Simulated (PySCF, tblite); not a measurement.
**CH14SeSi5: geometry, infrared bands and NMR shifts**

Aim: predict the infrared bands and NMR shifts of CH14SeSi5 (`[SiH3]C[Si]([SiH3])([SiH3])[Se][SiH3]`).

Programs: tblite 0.8.0 and PySCF 2.14.0, with density-fitted response routines of our own. Each step states its level of theory. These are calculated values for one molecule in the gas phase, unless marked as measured. Atoms are numbered from 0 throughout.

**1. Starting geometry**

21 atoms, charge 0, multiplicity 1; geometry from: force field or distance geometry start.

Bonds of the start (Å): Si0–C1 1.88, C1–Si2 1.89, Si2–Si3 2.22, Si2–Si4 2.23, Si2–Se5 2.28, Se5–Si6 2.29, Si0–H7 1.48, Si0–H8 1.47, Si0–H9 1.46, C1–H10 1.10, C1–H11 1.11, Si3–H12 1.48, Si3–H13 1.46, Si3–H14 1.47, Si4–H15 1.47, Si4–H16 1.47, Si4–H17 1.47, Si6–H18 1.47, Si6–H19 1.47, Si6–H20 1.46.

**2. Geometry optimisation with GFN2-xTB**

Job settings and geometry (Å):

```
{"job": {"kind": "relax", "xc": "GFN2-xTB", "basis": "xTB"}, "charge": 0, "multiplicity": 1}
Si    -0.325000     2.295800     1.174500
C     -0.828500     1.110100    -0.188100
Si    -0.170600    -0.622600     0.178400
Si    -1.242100    -1.455600     1.941100
Si    -0.652000    -1.937800    -1.558300
Se     2.066200    -0.653200     0.599600
Si     2.606100     0.447200    -1.332200
H     -0.848000     3.639500     0.856400
H     -0.894500     1.854600     2.459400
H      1.127400     2.362700     1.281500
H     -0.420200     1.460600    -1.147600
H     -1.933800     1.067100    -0.245900
H     -0.915300    -0.670200     3.153300
H     -2.687100    -1.420300     1.708300
H     -0.817900    -2.847000     2.152200
H     -2.112800    -2.075200    -1.665100
H     -0.043400    -3.254700    -1.348300
H     -0.131100    -1.346000    -2.803800
H      2.050100     1.808000    -1.298600
H      4.073900     0.538300    -1.429500
H      2.089700    -0.284400    -2.487800
```

Command:

```console
> OMP_NUM_THREADS=1 python probes_run.py task.json out
```

The driver reads the jobs from task.json and runs them one after another.

Standard output:

```text
step      E/eV     max force
  0    -574.44440    1.776
  1    -574.54561    0.926
  2    -574.62219    0.557
  3    -574.65984    0.613
  4    -574.71315    0.480
  5    -574.74512    0.353
  6    -574.77551    0.456
  7    -574.80285    0.424
  8    -574.83049    0.350
  9    -574.85909    0.344
 10    -574.88123    0.296
 11    -574.89252    0.194
 12    -574.89907    0.188
 13    -574.90468    0.139
 14    -574.90962    0.151
 15    -574.91375    0.141
 16    -574.91721    0.181
 17    -574.92067    0.186
 18    -574.92370    0.127
 19    -574.92578    0.108
 20    -574.92735    0.112
 21    -574.92904    0.097
 22    -574.93115    0.116
 23    -574.93348    0.127
 24    -574.93555    0.094
 25    -574.93722    0.104
 26    -574.93881    0.112
 27    -574.94059    0.127
 28    -574.94220    0.104
 29    -574.94339    0.085
 30    -574.94433    0.070
 31    -574.94518    0.072
 32    -574.94591    0.082
 33    -574.94652    0.060
 34    -574.94703    0.052
 35    -574.94756    0.073
 36    -574.94818    0.073
 37    -574.94883    0.054
 38    -574.94942    0.050
 39    -574.94997    0.063
 40    -574.95061    0.095
 41    -574.95154    0.102
 42    -574.95276    0.089
 43    -574.95400    0.083
 44    -574.95499    0.085
 45    -574.95581    0.113
 46    -574.95657    0.099
 47    -574.95727    0.067
 48    -574.95781    0.062
 49    -574.95822    0.059
 50    -574.95869    0.073
 51    -574.95923    0.068
 52    -574.95972    0.047
 53    -574.96006    0.038
 54    -574.96035    0.044
 55    -574.96071    0.051
 56    -574.96118    0.060
 57    -574.96172    0.070
 58    -574.96226    0.076
 59    -574.96280    0.068
 60    -574.96331    0.050
 61    -574.96369    0.046
 62    -574.96392    0.029
 63    -574.96410    0.033
 64    -574.96431    0.033
 65    -574.96459    0.037
 66    -574.96481    0.030
 67    -574.96493    0.022
 68    -574.96501    0.021
 69    -574.96512    0.027
 70    -574.96529    0.040
 71    -574.96550    0.046
 72    -574.96567    0.047
 73    -574.96578    0.032
 74    -574.96584    0.018
 75    -574.96589    0.017
 76    -574.96593    0.014
 77    -574.96596    0.016
 78    -574.96599    0.014
 79    -574.96603    0.016
 80    -574.96606    0.014
 81    -574.96609    0.011
 82    -574.96611    0.012
 83    -574.96615    0.013
 84    -574.96623    0.028
 85    -574.96639    0.044
 86    -574.96662    0.048
 87    -574.96681    0.031
 88    -574.96691    0.021
 89    -574.96697    0.018
 90    -574.96705    0.027
 91    -574.96719    0.038
 92    -574.96735    0.037
 93    -574.96745    0.019
 94    -574.96749    0.013
 95    -574.96751    0.013
 96    -574.96753    0.012
 97    -574.96758    0.014
 98    -574.96766    0.018
 99    -574.96775    0.015
100    -574.96781    0.012
101    -574.96784    0.010
102    -574.96786    0.011
103    -574.96790    0.012
104    -574.96796    0.018
105    -574.96805    0.021
106    -574.96815    0.024
107    -574.96821    0.018
108    -574.96826    0.017
109    -574.96832    0.021
110    -574.96843    0.034
111    -574.96862    0.041
112    -574.96889    0.041
113    -574.96907    0.027
114    -574.96919    0.025
115    -574.96927    0.025
116    -574.96942    0.030
117    -574.96964    0.039
118    -574.96992    0.038
119    -574.97015    0.033
120    -574.97031    0.021
121    -574.97042    0.013
122    -574.97048    0.015
123    -574.97050    0.011
124    -574.97052    0.012
125    -574.97054    0.009
```

Hardware: 1 thread of Intel Xeon at 2.50GHz, shared host.

The steps of the relaxation: (not every step is listed)

```tsv
step	energy from step 0 (eV)	largest force (eV/Å)
0	0.0000	1.7756
1	-0.1012	0.9259
2	-0.1778	0.5567
3	-0.2154	0.6129
4	-0.2688	0.4795
5	-0.3007	0.3532
6	-0.3311	0.4565
7	-0.3585	0.4243
8	-0.3861	0.3496
19	-0.4814	0.1075
30	-0.4999	0.0705
41	-0.5071	0.1021
52	-0.5153	0.0466
63	-0.5197	0.0330
74	-0.5214	0.0176
85	-0.5220	0.0437
96	-0.5231	0.0116
107	-0.5238	0.0178
118	-0.5255	0.0383
120	-0.5259	0.0213
121	-0.5260	0.0135
122	-0.5261	0.0148
123	-0.5261	0.0108
124	-0.5261	0.0122
125	-0.5261	0.0088
```

Distances of close pairs at the start and the end, largest changes first:

```tsv
bond	before (Å)	after (Å)	change (Å)
Si2–Si4	2.231	2.353	+0.122
Si2–Si3	2.225	2.346	+0.122
Si2–Se5	2.276	2.396	+0.120
Se5–Si6	2.288	2.251	-0.037
C1–Si2	1.889	1.925	+0.035
Si0–C1	1.875	1.906	+0.031
Si6–H19	1.474	1.453	-0.021
Si3–H12	1.481	1.463	-0.018
```

The final coordinates are the input of the step that follows.

**3. Vibrational analysis with GFN2-xTB**

Job settings and geometry (Å):

```
{"job": {"kind": "ir", "xc": "GFN2-xTB", "basis": "xTB"}, "charge": 0, "multiplicity": 1}
Si    -0.493568     2.365877     1.144961
C     -0.816366     1.076343    -0.221466
Si    -0.328761    -0.748764     0.146388
Si    -1.108796    -1.468196     2.238934
Si    -0.780969    -2.009813    -1.787720
Se     2.049938    -0.711301     0.430336
Si     2.801627     0.517109    -1.299654
H     -0.811030     3.695228     0.613622
H     -1.369868     2.057149     2.277263
H      0.909046     2.335893     1.551806
H     -0.295317     1.396720    -1.126022
H     -1.879496     1.086318    -0.465562
H     -0.531618    -0.779962     3.393311
H     -2.560598    -1.256291     2.278797
H     -0.882816    -2.904823     2.411488
H     -2.224829    -2.255700    -1.835874
H     -0.105470    -3.306024    -1.817630
H     -0.430742    -1.320539    -3.035952
H      2.432429     1.913440    -1.087306
H      4.241622     0.325219    -1.291714
H      2.176662     0.009061    -2.518479
```

Standard output:

```text
mode    cm-1     km/mol
  1      11.7      0.96
  2      38.4      1.38
  3      48.9      0.08
  4      52.3      0.07
  5      63.4      0.11
  6      76.3      0.99
  7      78.8      1.08
  8      87.0      0.64
  9      92.8      2.83
 10     105.0      1.88
 11     111.6      2.96
 12     153.2      5.91
 13     196.8     10.43
 14     242.3     50.52
 15     362.2     27.89
 16     384.6     24.47
 17     391.1      1.45
 18     409.3      3.46
 19     433.5     12.44
 20     448.2      2.73
 21     480.5      8.40
 22     493.5      9.58
 23     513.5     23.54
 24     527.2     33.35
 25     541.0     29.12
 26     655.3     59.94
 27     685.1    165.06
 28     734.6    582.78
 29     751.5    823.87
 30     764.6     84.89
 31     766.0    732.73
 32     775.9    121.92
 33     785.8     70.92
 34     788.6    160.25
 35     790.7    135.02
 36     794.6    308.23
 37     799.1     98.23
 38     801.1    291.21
 39     805.5    100.71
 40     817.0    276.37
 41    1015.0      1.12
 42    1123.4     70.66
 43    1447.0      0.46
 44    2207.8    156.50
 45    2215.1    157.75
 46    2235.7    285.46
 47    2239.2    471.87
 48    2244.2    124.19
 49    2251.8    223.07
 50    2260.7    183.61
 51    2268.2    234.21
 52    2270.5    239.90
 53    2281.2    317.38
 54    2289.1    247.55
 55    2348.7    245.45
 56    2952.2     35.14
 57    2968.0     19.58
```

The strongest bands and the atoms that carry them (share of the mass-weighted mode):

```tsv
cm⁻¹	km/mol	atoms
735	582.8	H16 15 %, H14 14 %, H12 14 %, H13 13 %
752	823.9	H19 22 %, H20 22 %, H18 11 %
766	732.7	H19 13 %, H8 12 %, H20 12 %, H15 12 %
795	308.2	H13 30 %, H14 17 %, H18 12 %
801	291.2	H15 20 %, H12 14 %, H14 13 %
2236	285.5	H15 88 %
2239	471.9	H7 87 %
2281	317.4	H18 82 %
```

**4. Shielding tensors: PBE0/pcSseg-1**

Same as in step 3 but for these lines:

```diff
@@ -1,2 +1,2 @@
-{"job": {"kind": "ir", "xc": "GFN2-xTB", "basis": "xTB"}, "charge": 0, "multiplicity": 1}
+{"job": {"kind": "nmr", "xc": "PBE0", "basis": "pcSseg-1"}, "charge": 0, "multiplicity": 1}
 Si    -0.493568     2.365877     1.144961
```

Method: GIAO PBE0/pcSseg-1 NMR shielding, non-relativistic, gas phase.

Standard output:

```text
coarse grid: 79184 points
cycle   1  E = -3894.2722733279  dE = -1.080e+00  |g| = 7.271e-01  |ddm| = 4.230e+00
cycle   2  E = -3894.2686352355  dE =  3.638e-03  |g| = 4.874e-01  |ddm| = 8.264e-01
cycle   3  E = -3894.3100759941  dE = -4.144e-02  |g| = 1.709e-01  |ddm| = 6.026e-01
cycle   4  E = -3894.3179129814  dE = -7.837e-03  |g| = 3.090e-02  |ddm| = 1.869e-01
cycle   5  E = -3894.3180640195  dE = -1.510e-04  |g| = 7.082e-03  |ddm| = 3.908e-02
cycle   6  E = -3894.3180800189  dE = -1.600e-05  |g| = 2.391e-03  |ddm| = 1.436e-02
cycle   7  E = -3894.3180813311  dE = -1.312e-06  |g| = 4.929e-04  |ddm| = 3.819e-03
final grid: 159120 points
cycle   8  E = -3894.3180876144  dE = -4.779e-08  |g| = 6.276e-04  |ddm| = 3.030e-03
cycle   9  E = -3894.3180875298  dE =  8.457e-08  |g| = 8.398e-04  |ddm| = 2.056e-03
cycle  10  E = -3894.3180877253  dE = -1.955e-07  |g| = 6.461e-05  |ddm| = 1.196e-03
cycle  11  E = -3894.3180877267  dE = -1.403e-09  |g| = 1.093e-05  |ddm| = 1.087e-04
cycle  12  E = -3894.3180877267  dE = -4.366e-11  |g| = 3.775e-06  |ddm| = 2.103e-05
converged SCF energy = -3894.3180877267

GIAO shielding tensors (ppm)
atom      isotropic    diamagn.    paramagn.     s11        s22        s33       span
  0 Si     427.654     880.698    -453.044    405.393    412.657    464.912     59.518
  1 C      190.558     260.441     -69.883    183.884    188.651    199.138     15.254
  2 Si     358.805     881.850    -523.045    313.993    366.232    396.189     82.196
  3 Si     456.388     880.818    -424.430    434.764    455.742    478.657     43.893
  4 Si     456.499     880.821    -424.321    422.628    461.116    485.754     63.125
  5 Se    2340.599    3005.240    -664.641   2142.925   2297.272   2581.601    438.676
  6 Si     417.533     881.088    -463.555    385.689    408.551    458.360     72.671
  7 H       27.678      29.080      -1.403     23.812     24.917     34.304     10.492
  8 H       27.831      29.952      -2.121     23.521     26.917     33.054      9.532
  9 H       27.354      30.342      -2.987     22.658     28.765     30.640      7.982
 10 H       31.280      35.566      -4.286     26.446     30.257     37.138     10.693
 11 H       31.714      33.609      -1.895     25.840     29.390     39.914     14.074
 12 H       27.852      29.629      -1.778     24.174     26.534     32.847      8.674
 13 H       28.036      29.498      -1.462     24.413     25.602     34.093      9.680
 14 H       28.083      29.235      -1.152     24.345     25.848     34.057      9.712
 15 H       28.124      29.461      -1.337     24.221     25.848     34.303     10.082
 16 H       28.092      29.359      -1.268     24.253     26.055     33.968      9.715
 17 H       27.767      29.900      -2.133     23.987     26.724     32.592      8.605
 18 H       27.116      30.723      -3.607     22.094     26.199     33.055     10.961
 19 H       27.142      29.214      -2.072     22.573     24.272     34.580     12.007
 20 H       26.962      30.675      -3.713     22.099     25.720     33.067     10.968
```

It took 5.2 min on 1 thread of Intel Xeon at 2.50GHz, shared host; peak memory 1.2 GiB.

The references, computed at this level on geometries of the same kind, shield at (ppm): ¹H TMS 31.72, ¹³C TMS 186.9, ²⁹Si TMS 349.2, ⁷⁷Se Me2Se 1758. Their shielding less the atom's gives the shift. The references are single molecules in the gas phase. Atoms listed in one row are averaged.

```tsv
atoms	environment	σ (ppm)	δ (ppm)
C1	sp3 CH2 bonded to 2 Si	190.6	-3.6
H18, H19, H20	hydrogen on a silicon bonded to Se	27.07	4.64
H7, H8, H9	hydrogen on a silicon bonded to C	27.62	4.10
H12, H13, H14, H15, H16, H17	hydrogen on a silicon bonded to Si	27.99	3.72
H10, H11	hydrogen on an sp3 CH2 bonded to 2 Si	31.50	0.22
Si2	silicon bonded to C, Se, 2 Si	358.8	-9.6
Si6	silicon bonded to Se, 3 H	417.5	-68.4
Si0	silicon bonded to C, 3 H	427.7	-78.5
Si3, Si4	silicon bonded to Si, 3 H	456.4	-107.3
Se5	selenium bonded to 2 Si	2341	-582
```

The run also stored atomic charges by several schemes (e):

```tsv
atoms	Mulliken	IAO	Hirshfeld	ESP fit
Si0	0.50	0.60	0.30	0.39
C1	-0.83	-0.79	-0.25	-0.47
Si2	0.15	0.36	0.19	0.16
Si3, Si4	0.30	0.30	0.21	0.21
Se5	-0.58	-0.36	-0.15	-0.32
Si6	0.50	0.49	0.27	0.29
```

Mayer bond orders: Si0–C1 0.90, C1–Si2 0.89, Si2–Si3 0.89, Si2–Si4 0.88, Si2–Se5 0.91, Se5–Si6 0.95.

Orbitals, density, ELF and potential are computed afterwards from the orbital file.

Frontier orbitals at PBE0/pcSseg-1, with the share of their density that lies nearest to each atom:

```tsv
orbital	energy (eV)	lies on
HOMO	-6.67	Se5 74 %
LUMO	-1.01	Si2 30 %; Se5 17 %; Si3 7 %
```

ELF in a plane through or near 5 of the atoms.

Ten even steps from '0' (0.00) to '9' (1.00):
```
0000000000000000000000000000
0000000000000000000000000000
0000000000000278600000000000
0000000000002899960000000000
0000000000003999960000000000
0000000000002589820000000000
0000000000015653200000000000
0000377522467896100189710000
0004999966926724101999940000
0004999966925613114999920000
0000378622334531012235300000
0000000000012210016875200000
0000000036422310039999500000
0000001899922797009999400000
0000001899936999301673000000
0000000165224785100000000000
0000000000000110000000000000
0000000000000000000000000000
0000000000000000000000000000
0000000000000000000000000000
```
The map spans 13.0 Å across and 12.7 Å up, centred on the molecule. Atoms in the plane (x, y in Å): Si2 (-0.5, 0.7), H13 (-3.6, 0.6), H16 (0.6, 3.7), H18 (2.8, -1.7), H20 (3.3, 0.6).

On the surface of density 0.002 e/bohr³ the electrostatic potential runs from -0.87 V near Se5 to 1.19 V near H11.

**5. Outcome**

```
                                                                quantity                           value
                               strongest single infrared mode (GFN2-xTB)            752 cm⁻¹, 824 km/mol
                                            zero-point energy (GFN2-xTB)                   77.9 kcal/mol
                                  ¹³C shifts against TMS (PBE0/pcSseg-1)                        -3.6 ppm
  ¹H shifts against TMS (PBE0/pcSseg-1, means over atoms taken as alike)      4.64, 4.10, 3.72, 0.22 ppm
²⁹Si shifts against TMS (PBE0/pcSseg-1, means over atoms taken as alike)  -9.6, -68.4, -78.5, -107.3 ppm
                               ⁷⁷Se shifts against Me2Se (PBE0/pcSseg-1)                        -582 ppm
                                   surface potential, least and greatest              -0.87 V and 1.19 V
```

Over 125 steps the energy fell by 0.526 eV; of the close pairs, Si2–Si4 changed most, 2.231 to 2.353 Å. No mode is imaginary among the 57: a minimum at this level. The strongest single mode, at 752 cm⁻¹, is spread over many atoms; the largest shares are those of H19, H20. Unscaled tight-binding wavenumbers are off by several per cent, some by more. Its intensities can rank the bands wrongly. At PBE0/pcSseg-1: The largest span, 439 ppm, is at Se5, where the paramagnetic term is -665 ppm. At PBE0/pcSseg-1, counted by nearest atom on the grid, the HOMO lies on Se5 74 %, the LUMO on Si2 30 %; Se5 17 %. Spin-orbit coupling is left out, which matters for shieldings and couplings at and beside the heavy atoms.
